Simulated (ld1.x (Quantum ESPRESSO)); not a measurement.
# Pseudopotential generation for Be: TM, PW91

Aim: build the potential from the settings below, then test how well it stands in for the atom: other configurations, scattering, ghost states and the plane-wave cutoff that it needs.

Program: ld1.x (Quantum ESPRESSO) 7.5. Reference atom: PW91, scalar-relativistic, spherical and spin-unpolarised. All values are calculated.

### 1 The atom and the settings

Typed settings, in words:

```
element                        : beryllium (Be, Z = 4)
type                           : norm-conserving Troullier–Martins (Kleinman–Bylander form)
frozen core                    : none
valence charge                 : 4
reference configuration        : 1s2 2s2 2p0
partial waves                  : 1s (bound): rc 0.35 bohr; 2p (bound, empty): rc 4.20 bohr
occupied shells without a wave : 2s
local potential                : all-electron potential smoothed inside 3.35 bohr (lloc = -1)
core correction                : not asked for
```

### 2 Generating the potential

The input, Be.in:

```
 &input
   title='Be', zed=4., rel=1, dft='PW91', iswitch=3,
   config='[He] 2s2 2p0',
   nld=2, rlderiv=4.55, eminld=-10.0, emaxld=5.0, deld=0.04
 /
 &inputp
   pseudotype=2, tm=.true., lloc=-1, rcloc=3.35,
   nlcc=.false.,
   file_pseudopw='Be.UPF', file_wfcaegen='ae.wfc', file_wfcncgen='nc.wfc', file_beta='beta', file_chi='chi'
 /
2
1S  1  0   2.00   0.00  0.35  0.35  0.0
2P  2  1   0.00   0.00  4.20  4.20  0.0
 &test
   configts(1)='1s2 2s2 2p0'
 /
```

On the command line:

```console
ld1.x < Be.in > Be.out
```

The output, Be.out (without the banner and most projector matrices):

```text
     Program LD1 v.7.5
     --------------------------- All-electron run ----------------------------

     Be
     scalar relativistic calculation

     atomic number is  4.00
     dft =PW91   lsd =0 sic =0 latt =0  beta=0.20 tr2=1.0E-14
     Exchange-correlation= PW91
                           (   1   4   2   2   0   0   0)
     mesh =1041 r(mesh) = 100.85720 a.u. xmin = -7.00 dx = 0.01250
     1 Ry =  13.60569312 eV, c = 137.03599908

     n l     nl                  e(Ry)          e(Ha)          e(eV)
     1 0     1S 1( 2.00)        -7.8244        -3.9122      -106.4563
     2 0     2S 1( 2.00)        -0.4145        -0.2072        -5.6389
     2 1     2P 1( 0.00)        -0.1508        -0.0754        -2.0514

     final scf error:  9.2E-15 reached in  18 iterations

     Etot =     -29.301918 Ry,     -14.650959 Ha,    -398.672905 eV

     Ekin =      29.165778 Ry,      14.582889 Ha,     396.820619 eV
     Encl =     -67.337699 Ry,     -33.668849 Ha,    -916.176065 eV
     Eh   =      14.348603 Ry,       7.174302 Ha,     195.222695 eV
     Exc  =      -5.478600 Ry,      -2.739300 Ha,     -74.540154 eV

     normalization and overlap integrals

     s(1S/1S) =  1.000000  <r> =   0.4205  <r2> =    0.2412  r(max) =   0.2661
     s(2S/2S) =  1.000000  <r> =   2.6043  <r2> =    8.1616  r(max) =   2.0415
     s(2P/2P) =  1.000000  <r> =   3.2412  <r2> =   13.4331  r(max) =   2.2846

     ------------------------ End of All-electron run ------------------------

     --------------------- Generating NC pseudopotential ---------------------

      Generating local potential from pseudized AE potential:
      Matching radius rcloc =   3.3500

      Local pseudo, rcloc= 3.366 Estimated cut-off energy=     2.16 Ry

      Wfc   1S  rcut= 0.346  Using Troullier-Martins method

      Wfc   2P  rcut= 4.215  Using Troullier-Martins method

       Warning: n=1, l=0 expected 0 nodes, found 1
       Setting wfc to zero for this iteration
       (This warning will only be printed once per wavefunction)

     ------------------- End of pseudopotential generation -------------------

     [... the all-electron block is printed once more ...]


     Computing logarithmic derivative in   4.57211
     Computing logarithmic derivative in   4.57211
     Computing the partial wave expansion
     R is outside the sphere for l=    0 j= 0.00
     R is outside the sphere for l=    1 j= 0.00

     ---------------------- Testing the pseudopotential ----------------------

     Be
     scalar relativistic calculation

     atomic number is  4.00   valence charge is  4.00
     dft =PW91   lsd =0 sic =0 latt =0  beta=0.20 tr2=1.0E-14
     mesh =1041 r(mesh) = 100.85720 xmin = -7.00 dx = 0.01250

     n l     nl             e AE (Ry)        e PS (Ry)    De AE-PS (Ry)
     1 0     1S   1( 2.00)       -7.82440       -7.82495        0.00056
     2 0     2S   1( 2.00)       -0.41445       -0.26167       -0.15278  !
     2 1     2P   1( 0.00)       -0.15077       -0.15077        0.00000

     eps = 8.6E-15  iter = 19

     Etot =     -29.301918 Ry,     -14.650959 Ha,    -398.672905 eV
     Etotps =   -27.762024 Ry,     -13.881012 Ha,    -377.721583 eV

     Ekin =      26.733329 Ry,      13.366665 Ha,     363.725475 eV
     Encl =     -23.704842 Ry,     -11.852421 Ha,    -322.520809 eV
     Ehrt =      13.038892 Ry,       6.519446 Ha,     177.403164 eV
     Ecxc =      -5.197578 Ry,      -2.598789 Ha,     -70.716651 eV
     Epseu=     -38.631825 Ry,     -19.315913 Ha,    -525.612762 eV

     ---------------------- End of pseudopotential test ----------------------
```

It took 1 s on 1 thread, shared host. This counts the later configuration tests of the new file too.

Partial waves on a coarse radial grid (AE all-electron, PS pseudo):

| r (bohr) | 1s AE | 1s PS | 2p AE | 2p PS |
| --- | --- | --- | --- | --- |
| 0.210 | 1.3528 | 1.3739 | 0.0453 | 0.0147 |
| 0.420 | 1.2398 | 1.2398 | 0.1298 | 0.0573 |
| 0.630 | 0.8805 | 0.8805 | 0.2175 | 0.1227 |
| 0.840 | 0.5684 | 0.5684 | 0.2963 | 0.2036 |
| 1.050 | 0.3494 | 0.3494 | 0.3627 | 0.2909 |
| 1.260 | 0.2096 | 0.2096 | 0.4181 | 0.3752 |
| 1.470 | 0.1239 | 0.1239 | 0.4622 | 0.4484 |
| 1.680 | 0.0724 | 0.0724 | 0.4943 | 0.5049 |
| 1.890 | 0.0420 | 0.0420 | 0.5155 | 0.5423 |
| 2.100 | 0.0242 | 0.0242 | 0.5269 | 0.5609 |
| 2.310 | 0.0138 | 0.0138 | 0.5302 | 0.5637 |
| 2.520 | 0.0079 | 0.0079 | 0.5266 | 0.5546 |
| 2.730 | 0.0045 | 0.0045 | 0.5174 | 0.5378 |
| 2.940 | 0.0025 | 0.0025 | 0.5040 | 0.5168 |
| 3.150 | 0.0014 | 0.0014 | 0.4873 | 0.4940 |
| 3.360 | 0.0008 | 0.0008 | 0.4682 | 0.4711 |
| 3.570 | 0.0005 | 0.0005 | 0.4476 | 0.4485 |
| 3.780 | 0.0003 | 0.0003 | 0.4261 | 0.4263 |
| 3.990 | 0.0001 | 0.0001 | 0.4043 | 0.4043 |
| 4.200 | 0.0001 | 0.0001 | 0.3827 | 0.3827 |
| 4.410 | 0.0000 | 0.0000 | 0.3617 | 0.3617 |
| 4.620 | 0.0000 | 0.0000 | 0.3413 | 0.3413 |
| 4.830 | 0.0000 | 0.0000 | 0.3218 | 0.3218 |
| 5.040 | 0.0000 | 0.0000 | 0.3033 | 0.3033 |
| 5.250 | 0.0000 | 0.0000 | 0.2857 | 0.2857 |
| 5.460 | 0.0000 | 0.0000 | 0.2689 | 0.2689 |

### 3 Configuration tests

The input, Be.test.in:

```
 &input
   title='Be', zed=4., rel=1, dft='PW91', iswitch=2,
   config='[He] 2s2 2p0'
 /
 &test
   file_pseudo='Be.UPF', nconf=8,
   configts(1)='1s2 2s2 2p0',
   configts(2)='1s2 2s1 2p0',
   configts(3)='1s2 2s0 2p0',
   configts(4)='1s2 2s1.5 2p0',
   configts(5)='1s1 2s2 2p0',
   configts(6)='1s2 2s0 2p2',
   configts(7)='1s2 2s1 2p1',
   configts(8)='1s2 2s0 2p1'
 /
```

On the command line:

```console
ld1.x < Be.test.in > Be.test.out
```

Be.test.out, the pseudopotential blocks, each with the warnings that came before it:

```text
     Warning: n=1, l=0 expected 0 nodes, found 1
     ---------------------- Testing the pseudopotential ----------------------

     Be
     scalar relativistic calculation

     atomic number is  4.00   valence charge is  4.00
     dft =PW91   lsd =0 sic =0 latt =0  beta=0.20 tr2=1.0E-14
     mesh =1041 r(mesh) = 100.85720 xmin = -7.00 dx = 0.01250

     n l     nl             e AE (Ry)        e PS (Ry)    De AE-PS (Ry)
     1 0     1S   1( 2.00)       -7.82440       -7.82495        0.00056
     2 0     2S   1( 2.00)       -0.41445       -0.26167       -0.15278  !
     2 1     2P   1( 0.00)       -0.15077       -0.15077        0.00000

     eps = 8.3E-15  iter = 18

     Etot =     -29.301918 Ry,     -14.650959 Ha,    -398.672905 eV
     Etotps =   -27.762024 Ry,     -13.881012 Ha,    -377.721583 eV

     Ekin =      26.733329 Ry,      13.366665 Ha,     363.725475 eV
     Encl =     -23.704842 Ry,     -11.852421 Ha,    -322.520809 eV
     Ehrt =      13.038892 Ry,       6.519446 Ha,     177.403164 eV
     Ecxc =      -5.197578 Ry,      -2.598789 Ha,     -70.716651 eV
     Epseu=     -38.631825 Ry,     -19.315913 Ha,    -525.612762 eV

     ---------------------- End of pseudopotential test ----------------------

     Warning: n=2, l=1 expected 0 nodes, found 1
     ---------------------- Testing the pseudopotential ----------------------

     Be
     scalar relativistic calculation

     atomic number is  4.00   valence charge is  4.00
     dft =PW91   lsd =0 sic =0 latt =0  beta=0.20 tr2=1.0E-14
     mesh =1041 r(mesh) = 100.85720 xmin = -7.00 dx = 0.01250

     n l     nl             e AE (Ry)        e PS (Ry)    De AE-PS (Ry)
     1 0     1S   1( 2.00)       -8.67612       -8.46889       -0.20723  !
     2 0     2S   1( 1.00)       -1.00889       -0.72530       -0.28360  !
     2 1     2P   1( 0.00)       -0.72017       -0.62933       -0.09084  !

     eps = 4.9E-15  iter = 15

     Etot =     -28.597841 Ry,     -14.298920 Ha,    -389.093448 eV
     Etotps =   -27.275684 Ry,     -13.637842 Ha,    -371.104580 eV
     dEtot_ae =       0.704077 Ry
     dEtot_ps =       0.486341 Ry,   Delta E=       0.217736 Ry

     Ekin =      26.480927 Ry,      13.240464 Ha,     360.291371 eV
     Encl =     -21.300335 Ry,     -10.650168 Ha,    -289.805828 eV
     Ehrt =      10.964352 Ry,       5.482176 Ha,     149.177606 eV
     Ecxc =      -4.858841 Ry,      -2.429420 Ha,     -66.107896 eV
     Epseu=     -38.561787 Ry,     -19.280893 Ha,    -524.659833 eV

     ---------------------- End of pseudopotential test ----------------------

     ---------------------- Testing the pseudopotential ----------------------

     Be
     scalar relativistic calculation

     atomic number is  4.00   valence charge is  4.00
     dft =PW91   lsd =0 sic =0 latt =0  beta=0.20 tr2=1.0E-14
     mesh =1041 r(mesh) = 100.85720 xmin = -7.00 dx = 0.01250

     n l     nl             e AE (Ry)        e PS (Ry)    De AE-PS (Ry)
     1 0     1S   1( 2.00)       -9.74182       -9.29007       -0.45175  !
     2 0     2S   1( 0.00)       -1.52910       -1.06202       -0.46708  !
     2 1     2P   1( 0.00)       -1.27217       -1.01697       -0.25520  !

     eps = 8.9E-15  iter =  9

     Etot =     -27.273525 Ry,     -13.636763 Ha,    -371.075217 eV
     Etotps =   -26.307183 Ry,     -13.153592 Ha,    -357.927465 eV
     dEtot_ae =       2.028393 Ry
     dEtot_ps =       1.454841 Ry,   Delta E=       0.573552 Ry

     Ekin =      25.932147 Ry,      12.966074 Ha,     352.824841 eV
     Encl =     -18.286412 Ry,      -9.143206 Ha,    -248.799314 eV
     Ehrt =       8.992904 Ry,       4.496452 Ha,     122.354685 eV
     Ecxc =      -4.533707 Ry,      -2.266854 Ha,     -61.684227 eV
     Epseu=     -38.412115 Ry,     -19.206058 Ha,    -522.623450 eV

     ---------------------- End of pseudopotential test ----------------------

     ---------------------- Testing the pseudopotential ----------------------

     Be
     scalar relativistic calculation

     atomic number is  4.00   valence charge is  4.00
     dft =PW91   lsd =0 sic =0 latt =0  beta=0.20 tr2=1.0E-14
     mesh =1041 r(mesh) = 100.85720 xmin = -7.00 dx = 0.01250

     n l     nl             e AE (Ry)        e PS (Ry)    De AE-PS (Ry)
     1 0     1S   1( 2.00)       -8.22027       -8.12087       -0.09940  !
     2 0     2S   1( 1.50)       -0.70025       -0.48274       -0.21750  !
     2 1     2P   1( 0.00)       -0.41884       -0.37658       -0.04226  !

     eps = 6.3E-15  iter = 18

     Etot =     -29.024422 Ry,     -14.512211 Ha,    -394.897381 eV
     Etotps =   -27.577042 Ry,     -13.788521 Ha,    -375.204769 eV
     dEtot_ae =       0.277496 Ry
     dEtot_ps =       0.184982 Ry,   Delta E=       0.092513 Ry

     Ekin =      26.644044 Ry,      13.322022 Ha,     362.510683 eV
     Encl =     -22.592624 Ry,     -11.296312 Ha,    -307.388310 eV
     Ehrt =      12.013657 Ry,       6.006828 Ha,     163.454125 eV
     Ecxc =      -5.035192 Ry,      -2.517596 Ha,     -68.507278 eV
     Epseu=     -38.606926 Ry,     -19.303463 Ha,    -525.273989 eV

     ---------------------- End of pseudopotential test ----------------------

     ---------------------- Testing the pseudopotential ----------------------

     Be
     scalar relativistic calculation

     atomic number is  4.00   valence charge is  4.00
     dft =PW91   lsd =0 sic =0 latt =0  beta=0.20 tr2=1.0E-14
     mesh =1041 r(mesh) = 100.85720 xmin = -7.00 dx = 0.01250

     n l     nl             e AE (Ry)        e PS (Ry)    De AE-PS (Ry)
     1 0     1S   1( 1.00)      -11.13865      -11.27017        0.13153  !
     2 0     2S   1( 2.00)       -1.32881       -0.95288       -0.37593  !
     2 1     2P   1( 0.00)       -1.03686       -0.90804       -0.12882  !

     eps = 7.5E-15  iter = 28

     Etot =     -19.855607 Ry,      -9.927804 Ha,    -270.149300 eV
     Etotps =   -18.240282 Ry,      -9.120141 Ha,    -248.171673 eV
     dEtot_ae =       9.446311 Ry
     dEtot_ps =       9.521743 Ry,   Delta E=      -0.075432 Ry

     Ekin =      16.031823 Ry,       8.015911 Ha,     218.124059 eV
     Encl =     -16.287481 Ry,      -8.143740 Ha,    -221.602464 eV
     Ehrt =       5.852064 Ry,       2.926032 Ha,      79.621382 eV
     Ecxc =      -2.876359 Ry,      -1.438180 Ha,     -39.134860 eV
     Epseu=     -20.960328 Ry,     -10.480164 Ha,    -285.179790 eV

     ---------------------- End of pseudopotential test ----------------------

     ---------------------- Testing the pseudopotential ----------------------

     Be
     scalar relativistic calculation

     atomic number is  4.00   valence charge is  4.00
     dft =PW91   lsd =0 sic =0 latt =0  beta=0.20 tr2=1.0E-14
     mesh =1041 r(mesh) = 100.85720 xmin = -7.00 dx = 0.01250

     n l     nl             e AE (Ry)        e PS (Ry)    De AE-PS (Ry)
     1 0     1S   1( 2.00)       -8.01747       -7.78506       -0.23241  !
     2 0     2S   1( 0.00)       -0.48619       -0.25882       -0.22737  !
     2 1     2P   1( 2.00)       -0.21784       -0.14855       -0.06929  !

     eps = 9.5E-15  iter = 15

     Etot =     -28.768341 Ry,     -14.384170 Ha,    -391.413216 eV
     Etotps =   -27.540695 Ry,     -13.770348 Ha,    -374.710245 eV
     dEtot_ae =       0.533577 Ry
     dEtot_ps =       0.221329 Ry,   Delta E=       0.312248 Ry

     Ekin =      27.071321 Ry,      13.535661 Ha,     368.324087 eV
     Encl =     -23.860294 Ry,     -11.930147 Ha,    -324.635835 eV
     Ehrt =      13.114799 Ry,       6.557399 Ha,     178.435925 eV
     Ecxc =      -5.173640 Ry,      -2.586820 Ha,     -70.390960 eV
     Epseu=     -38.692881 Ry,     -19.346440 Ha,    -526.443463 eV

     ---------------------- End of pseudopotential test ----------------------

     ---------------------- Testing the pseudopotential ----------------------

     Be
     scalar relativistic calculation

     atomic number is  4.00   valence charge is  4.00
     dft =PW91   lsd =0 sic =0 latt =0  beta=0.20 tr2=1.0E-14
     mesh =1041 r(mesh) = 100.85720 xmin = -7.00 dx = 0.01250

     n l     nl             e AE (Ry)        e PS (Ry)    De AE-PS (Ry)
     1 0     1S   1( 2.00)       -7.92869       -7.80302       -0.12567  !
     2 0     2S   1( 1.00)       -0.45549       -0.25963       -0.19587  !
     2 1     2P   1( 1.00)       -0.18826       -0.14893       -0.03933  !

     eps = 8.6E-15  iter = 23

     Etot =     -29.036288 Ry,     -14.518144 Ha,    -395.058827 eV
     Etotps =   -27.651213 Ry,     -13.825607 Ha,    -376.213921 eV
     dEtot_ae =       0.265630 Ry
     dEtot_ps =       0.110811 Ry,   Delta E=       0.154819 Ry

     Ekin =      26.904921 Ry,      13.452460 Ha,     366.060099 eV
     Encl =     -23.789806 Ry,     -11.894903 Ha,    -323.676805 eV
     Ehrt =      13.082098 Ry,       6.541049 Ha,     177.991006 eV
     Ecxc =      -5.185436 Ry,      -2.592718 Ha,     -70.551453 eV
     Epseu=     -38.662989 Ry,     -19.331495 Ha,    -526.036767 eV

     ---------------------- End of pseudopotential test ----------------------

     ---------------------- Testing the pseudopotential ----------------------

     Be
     scalar relativistic calculation

     atomic number is  4.00   valence charge is  4.00
     dft =PW91   lsd =0 sic =0 latt =0  beta=0.20 tr2=1.0E-14
     mesh =1041 r(mesh) = 100.85720 xmin = -7.00 dx = 0.01250

     n l     nl             e AE (Ry)        e PS (Ry)    De AE-PS (Ry)
     1 0     1S   1( 2.00)       -8.71483       -8.40030       -0.31453  !
     2 0     2S   1( 0.00)       -1.01290       -0.69890       -0.31400  !
     2 1     2P   1( 1.00)       -0.72610       -0.60287       -0.12323  !

     eps = 7.3E-15  iter = 14

     Etot =     -28.310026 Ry,     -14.155013 Ha,    -385.177523 eV
     Etotps =   -27.179607 Ry,     -13.589803 Ha,    -369.797388 eV
     dEtot_ae =       0.991892 Ry
     dEtot_ps =       0.582418 Ry,   Delta E=       0.409475 Ry

     Ekin =      26.732582 Ry,      13.366291 Ha,     363.715301 eV
     Encl =     -21.551208 Ry,     -10.775604 Ha,    -293.219129 eV
     Ehrt =      11.127907 Ry,       5.563953 Ha,     151.402885 eV
     Ecxc =      -4.869683 Ry,      -2.434842 Ha,     -66.255414 eV
     Epseu=     -38.619203 Ry,     -19.309602 Ha,    -525.441031 eV

     ---------------------- End of pseudopotential test ----------------------
```

Energies count from the reference configuration 1s2 2s2 2p0; the error is all-electron less pseudo. A star marks tests that logged a warning.

| valence configuration | charge | ΔE all-electron (eV) | error AE − PS (meV) |
| --- | --- | --- | --- |
| 1s2 2s1 2p0 * | +1 | 9.579 | +2962 |
| 1s2 2s0 2p0 | +2 | 27.598 | +7804 |
| 1s2 2s1.5 2p0 | +0.5 | 3.776 | +1259 |
| 1s1 2s2 2p0 | +1 | 128.524 | -1026 |
| 1s2 2s0 2p2 | 0 | 7.260 | +4248 |
| 1s2 2s1 2p1 | 0 | 3.614 | +2106 |
| 1s2 2s0 2p1 | +1 | 13.495 | +5571 |

### 4 Does it scatter like the atom?

Taken from the files of the generation run. The phase is arctan(r·u′/u) with u = r·R, unwrapped, with energies in Ry. A pole is an energy at which the radial function vanishes at the test radius. The pseudo phase is shifted by a multiple of π to meet the all-electron one at the reference energy. Levels narrower than the energy grid can be missing from the poles. The last column is the largest difference on the grid between −1 and +1 Ry.

```tsv
channel	radius (bohr)	reference (Ry)	poles AE	poles PS	window around the reference with phases within 0.05 rad (Ry)	largest difference near zero (rad)
s	4.57	-7.82	-0.32, 1.46, 4.32	-0.08, 1.85, 4.93	below -0.7	1.938
p	4.57	-0.15	-0.01, 1.51, 4.03	-0.00, 1.76, 4.89	below 0.4	0.318
```

Phases (rad) along the scan:

| E (Ry) | s AE | s PS | p AE | p PS |
| --- | --- | --- | --- | --- |
| -10.00 | 1.501 | 1.501 | 1.501 | 1.501 |
| -9.52 | 1.499 | 1.499 | 1.500 | 1.500 |
| -9.04 | 1.497 | 1.497 | 1.498 | 1.498 |
| -8.56 | 1.495 | 1.495 | 1.496 | 1.496 |
| -8.08 | 1.493 | 1.493 | 1.494 | 1.494 |
| -7.60 | 1.490 | 1.490 | 1.491 | 1.491 |
| -7.12 | 1.488 | 1.488 | 1.488 | 1.488 |
| -6.64 | 1.485 | 1.485 | 1.485 | 1.485 |
| -6.16 | 1.481 | 1.481 | 1.482 | 1.482 |
| -5.68 | 1.478 | 1.478 | 1.478 | 1.478 |
| -5.20 | 1.473 | 1.473 | 1.474 | 1.474 |
| -4.72 | 1.468 | 1.468 | 1.469 | 1.469 |
| -4.24 | 1.462 | 1.462 | 1.464 | 1.464 |
| -3.76 | 1.455 | 1.455 | 1.457 | 1.457 |
| -3.28 | 1.446 | 1.446 | 1.448 | 1.448 |
| -2.80 | 1.435 | 1.435 | 1.438 | 1.438 |
| -2.32 | 1.420 | 1.420 | 1.424 | 1.424 |
| -1.84 | 1.399 | 1.399 | 1.405 | 1.405 |
| -1.36 | 1.363 | 1.364 | 1.375 | 1.375 |
| -0.88 | 1.281 | 1.288 | 1.318 | 1.319 |
| -0.40 | -1.282 | 0.656 | 1.095 | 1.097 |
| 0.08 | -1.928 | -1.703 | -1.685 | -1.680 |
| 0.56 | -3.650 | -2.161 | -2.508 | -2.319 |
| 1.04 | -4.576 | -4.314 | -4.505 | -4.401 |
| 1.52 | -4.727 | -4.635 | -4.715 | -4.657 |
| 2.00 | -4.836 | -4.740 | -4.845 | -4.757 |
| 2.48 | -5.114 | -4.835 | -5.286 | -4.858 |
| 2.96 | -7.357 | -5.085 | -7.554 | -5.167 |
| 3.44 | -7.725 | -7.307 | -7.769 | -7.381 |
| 3.92 | -7.812 | -7.714 | -7.842 | -7.720 |
| 4.40 | -7.862 | -7.802 | -7.896 | -7.805 |
| 4.88 | -7.908 | -7.849 | -7.965 | -7.853 |

### 5 Plane-wave convergence, by spherical Bessel functions

A separate test, outside the generator: the pseudo-atom's Hamiltonian at the reference potential is diagonalised in spherical Bessel functions j_l(qr) that vanish at 20 bohr, with q² up to the cutoff.

Even at 400 Ry an occupied level stays 31 mRy from its reference, so no cutoffs are read. The ghost test is not conclusive.

### 6 Outcome

```
                                                quantity                       value
                                                 cutoffs              not determined
                                            bound ghosts              not determined
                       largest miss of a reference level               2079 meV (2s)
                            largest test error (AE − PS)  +7804 meV, for 1s2 2s0 2p0
largest phase difference near zero energy, channels read                   1.938 rad
```

In words: Already in the reference configuration the 2s level is off by 2079 meV; it has no partial wave or projector of its own. By total energies transferability is poor: the largest error is 7804 meV on 27.6 eV, for 1s2 2s0 2p0. Even at 400 Ry an occupied level stays 31 mRy from its reference, so no cutoffs are read. Ghosts could not be judged. Near zero energy the largest phase difference among the channels read is 1.94 rad, in the s channel. These are tests on the free atom; a crystal test is still owed.
